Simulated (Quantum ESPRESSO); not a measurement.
Runs of Quantum ESPRESSO 7.5 on BaSr. The structure is hexagonal, space group P-6m2 (No. 187). The conventional cell has a = 3.972 Å, b = 3.972 Å, c = 5.293 Å, α = 90.00°, β = 90.00°, γ = 120.00°. Ba (site symmetry -6m2) has 6 Sr at 3.50 Å and 6 Ba at 3.97 Å as nearest neighbours. Around Sr (site symmetry -6m2) lie 6 Ba at 3.50 Å and 6 Sr at 3.97 Å. The cell was built by a generator and needn't be a form met in nature.

| task | level | potentials or basis | cell | k mesh | cutoff (eV) | smearing | dos occupations | most ionic steps | forc conv thr | etot conv thr | ion dynamics | other keys | gap on the mesh (eV) | pressure (GPa) |
| --- | --- | --- | --- | --- | --- | --- | --- | --- | --- | --- | --- | --- | --- | --- |
| projected density of states | PBEsol+D2 | GBRV 1.5 PBEsol | as given | 8 × 8 × 5 | 612 | gaussian 0.2 eV | tetrahedra_opt | - | - | - | - | - | none | (a) |
| relaxation of cell and atoms | BLYP | GBRV 1.5 PBE | relaxed to 0.3 kbar | 8 × 8 × 5 | 612 | fermi-dirac 0.1 eV | - | 40 | 0.0004 Ry/bohr | 1e-05 Ry | bfgs | mixing_mode = local-TF; diagonalization = rmm-paro; … | none | 0.1 |
| relaxation of cell and atoms | LDA | PseudoDojo 0.4 SR PBEsol stringent | relaxed to 0.3 kbar | 7 × 7 × 4 | 1225 | fermi-dirac 0.2 eV | - | 40 | 0.0004 Ry/bohr | 1e-05 Ry | bfgs | - | none | 0.0 |
| single point | LDA | GBRV 1.5 LDA | as given | 8 × 8 × 5 | 612 | fermi-dirac 0.2 eV | - | - | - | - | - | - | none | 5.9 |

Alike in all rows: no spin polarisation.

Fill in the values left out.

(a) -0.5.

Caveats: the potentials were made for another functional, which shifts forces and pressure (some runs); D2 keeps the scale fitted for PBE (some runs); pairwise dispersion overbinds metals, which lowers pressure and volume (some runs).

A k mesh can miss the band edges, and the runs leave out spin-orbit coupling on Ba, Sr.

A gap of «none» marks a metal or a gap under the smearing width.

Run times: 4 timed runs behind this (inputs of 2 atoms) took 18 s to 6.5 min of wall time each, on one thread of AMD EPYC 9R45 (Zen 5). Among them: LDA single point, 18 s; LDA cell relaxation, 3.1 min; BLYP cell relaxation, 6.5 min. Launch command of the longest: `OMP_NUM_THREADS=1 pw.x -in pw.in > pw.out`. Each time covers all that its run computed. The hosts were shared with other jobs.
